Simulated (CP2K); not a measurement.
## ScAgTe2: one setting at a time in CP2K

Simulated with CP2K 2026.2. This is a test of settings. The cell was built from a prototype and was relaxed with r2SCAN in plane waves (unnamed code). It may be hypothetical. All runs are without spin polarisation.

Space group R-3m (No. 166), trigonal; a = 4.212 Å, c = 21.017 Å in the conventional setting, 26.91 Å³ an atom. Around Ag lie 6 Te at 3.04 Å; around Sc lie 6 Te at 2.95 Å; around Te lie 3 Sc at 2.95 Å and 3 Ag at 3.04 Å.

The base run uses PBE in the SZV-MOLOPT-SR basis.

```
&GLOBAL
 PROJECT run
 RUN_TYPE ENERGY_FORCE
 PRINT_LEVEL LOW
&END GLOBAL
&FORCE_EVAL
 METHOD QS
 STRESS_TENSOR ANALYTICAL
 &DFT
  BASIS_SET_FILE_NAME BASIS_MOLOPT
  POTENTIAL_FILE_NAME GTH_POTENTIALS
  &QS
   EXTRAPOLATION USE_GUESS
  &END QS
  &MGRID
   CUTOFF 500
   REL_CUTOFF 50
  &END MGRID
  &XC
   &XC_FUNCTIONAL PBE
   &END XC_FUNCTIONAL
  &END XC
  &KPOINTS
   SCHEME MONKHORST-PACK 5 5 5
   SYMMETRY F
   FULL_GRID F
  &END KPOINTS
  &SCF
   ADDED_MOS 10
   EPS_SCF 1e-6
   MAX_SCF 80
   &DIAGONALIZATION
   &END DIAGONALIZATION
   &MIXING
    METHOD BROYDEN_MIXING
    ALPHA 0.3
   &END MIXING
   &SMEAR
    METHOD FERMI_DIRAC
    ELECTRONIC_TEMPERATURE [K] 232
   &END SMEAR
   &PRINT
    &ITERATION_INFO
    &END ITERATION_INFO
   &END PRINT
  &END SCF
  &PRINT
   &BAND_STRUCTURE
    FILE_NAME bands.bs
    ADDED_MOS 6
    &KPOINT_SET
     UNITS B_VECTOR
     SPECIAL_POINT 0.00000000 0.00000000 0.00000000
     NPOINTS 0
    &END KPOINT_SET
    &KPOINT_SET
     UNITS B_VECTOR
     SPECIAL_POINT 0.50000000 0.50000000 0.50000000
     NPOINTS 0
    &END KPOINT_SET
    &KPOINT_SET
     UNITS B_VECTOR
     SPECIAL_POINT 0.81325108 0.18674892 0.50000000
     NPOINTS 0
    &END KPOINT_SET
    &KPOINT_SET
     UNITS B_VECTOR
     SPECIAL_POINT 0.50000000 -0.18674892 0.18674892
     NPOINTS 0
    &END KPOINT_SET
    &KPOINT_SET
     UNITS B_VECTOR
     SPECIAL_POINT 0.50000000 0.00000000 0.00000000
     NPOINTS 0
    &END KPOINT_SET
    &KPOINT_SET
     UNITS B_VECTOR
     SPECIAL_POINT 0.34337446 -0.34337446 0.00000000
     NPOINTS 0
    &END KPOINT_SET
    &KPOINT_SET
     UNITS B_VECTOR
     SPECIAL_POINT 0.65662554 0.00000000 0.34337446
     NPOINTS 0
    &END KPOINT_SET
    &KPOINT_SET
     UNITS B_VECTOR
     SPECIAL_POINT 0.50000000 0.00000000 0.50000000
     NPOINTS 0
    &END KPOINT_SET
    &KPOINT_SET
     UNITS B_VECTOR
     SPECIAL_POINT 0.00000000 0.50000000 0.50000000
     NPOINTS 0
    &END KPOINT_SET
   &END BAND_STRUCTURE
  &END PRINT
 &END DFT
 &SUBSYS
  &CELL
   A 7.41569694 0.00000000 0.00000000
   B 6.21951405 4.03858962 0.00000000
   C 6.21951405 1.84214714 3.59398109
  &END CELL
  &COORD
   SCALED
   Ag 1.00000000 0.00000000 -0.00000000
   Sc 0.50000000 0.50000000 0.50000000
   Te 0.24653969 0.24653969 0.24653969
   Te 0.75346031 0.75346031 0.75346031
  &END COORD
  &KIND Ag
   BASIS_SET SZV-MOLOPT-SR-GTH
   POTENTIAL GTH-PBE
  &END KIND
  &KIND Sc
   BASIS_SET SZV-MOLOPT-SR-GTH
   POTENTIAL GTH-PBE
  &END KIND
  &KIND Te
   BASIS_SET SZV-MOLOPT-SR-GTH
   POTENTIAL GTH-PBE
  &END KIND
 &END SUBSYS
 &PRINT
  &STRESS_TENSOR
  &END STRESS_TENSOR
  &FORCES
  &END FORCES
 &END PRINT
&END FORCE_EVAL
```

Command: `cp2k.psmp -i run.inp`. It took 17 s on 2 threads of Arm Neoverse V2 (shared host), peak memory 0.67 GiB.

It converged with a gap of 0.24 eV and a pressure of 2.59 GPa (positive in compression). Pressures on CP2K's grid carry noise of some tenths of a GPa.

Each further run moved one setting: XC_FUNCTIONAL (functional, with the PBE potentials kept); REL_CUTOFF (grid cutoff relative to the Gaussians, in Ry); ALPHA (mixing weight); EPS_SCF (SCF threshold). Changes are from the base run, which isn't itself converged in every setting; energies of another Hamiltonian, functional, basis or charge aren't compared, and those at a high electronic temperature are mostly its entropy term. CP2K's gap is over the listed points.

```json
{"setting": "XC_FUNCTIONAL = BP", "how it ended": "converged", "gap change (eV)": "0.00", "energy change (meV/atom)": "–", "pressure change (GPa)": "0.44", "time (s)": "16"}
{"setting": "REL_CUTOFF = 30", "how it ended": "converged", "gap change (eV)": "0.00", "energy change (meV/atom)": "-1.5", "pressure change (GPa)": "0.09", "time (s)": "14"}
{"setting": "ALPHA = 0.6", "how it ended": "converged", "gap change (eV)": "0.00", "energy change (meV/atom)": "0.0", "pressure change (GPa)": "0.00", "time (s)": "16"}
{"setting": "XC_FUNCTIONAL = BLYP", "how it ended": "converged", "gap change (eV)": "0.05", "energy change (meV/atom)": "–", "pressure change (GPa)": "3.16", "time (s)": "18"}
{"setting": "EPS_SCF = 1e-9", "how it ended": "converged", "gap change (eV)": "0.00", "energy change (meV/atom)": "0.0", "pressure change (GPa)": "0.00", "time (s)": "25"}
{"setting": "ALPHA = 1.5 (poor on purpose)", "how it ended": "converged", "gap change (eV)": "0.00", "energy change (meV/atom)": "0.0", "pressure change (GPa)": "0.00", "time (s)": "16"}
```

ALPHA = 0.6 changes nothing that matters here. EPS_SCF = 1e-9 changes nothing that matters here. ALPHA = 1.5 changes nothing that matters here.

Spin-orbit coupling is left out, which matters wherever the heavy atoms make up the band edges.
